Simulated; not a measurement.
# BeSe: the cost of one run

Program: an electronic-structure code. Level of theory: DFT PBE, scalar-relativistic. These are calculated values, not measurements.

## 1. Starting point

The structure is cubic, space group F-43m (No. 216). The conventional cell has a = 5.070 Å, b = 5.070 Å, c = 5.070 Å, α = 90.00°, β = 90.00°, γ = 90.00°. Be (site symmetry -43m) is surrounded by 4 Se at 2.20 Å. Around Se (site symmetry -43m) lie 4 Be at 2.20 Å.

As a file:

```
Be Se
1.0
     0.00000    2.53500    2.53500
     2.53500    0.00000    2.53500
     2.53500    2.53500    0.00000
Be Se
1 1
Direct
  0.00000 0.00000 0.00000
  0.75000 0.75000 0.75000
```

Atoms are numbered in the order of the input: Be1, Se2.

## 2. After the deformation

Space group F-43m before, I-4m2 after.

## 3. Full-potential LAPW

The input, input.yaml:

```yaml
crystal:
  lattice:
    - [0.0, 2.50965, 2.535]
    - [2.50965, 0.0, 2.535]
    - [2.50965, 2.50965, 0.0]
  atoms:
    - { symbol: Be, position: [0.0, 0.0, 0.0] }
    - { symbol: Se, position: [0.75, 0.75, 0.75] }
kpoints:
  mp_grid: { grid: [10, 10, 10] }
  band_path:
    path:
      - [0.0, 0.0, 0.0]
      - [0.5, 0.0, 0.5]
      - [0.75, 0.25, 0.5]
      - [0.5, 0.5, 0.5]
      - [0.0, 0.0, 0.0]
      - [0.5, 0.5, 0.0]
      - [0.6274875, 0.6274875, 0.254975]
      - [0.3725125, 0.3725125, 0.745025]
      - [0.0, 0.0, 0.0]
    npoints: 5
scf:
  occupations: { method: fermi_dirac, width: 0.03 }
hamiltonian:
  xc: pbe
  pseudopotentials: { kind: all_electron, lapw: { basis_error: 0.0005 } }
output:
  forces: true
  stress: true
  eigenvalues: true
```

The run is started by

```sh
$ dft run input.yaml --threads 1 --pin off --max-ram 3072MiB --backend cpu --events-out ev --progress --plain --runs-dir out
```

Q: Estimate wall time and peak memory on 1 thread of Intel Xeon 6975P-C (Granite Rapids), shared host.

About 12 s, with a peak of 0.37 GiB.
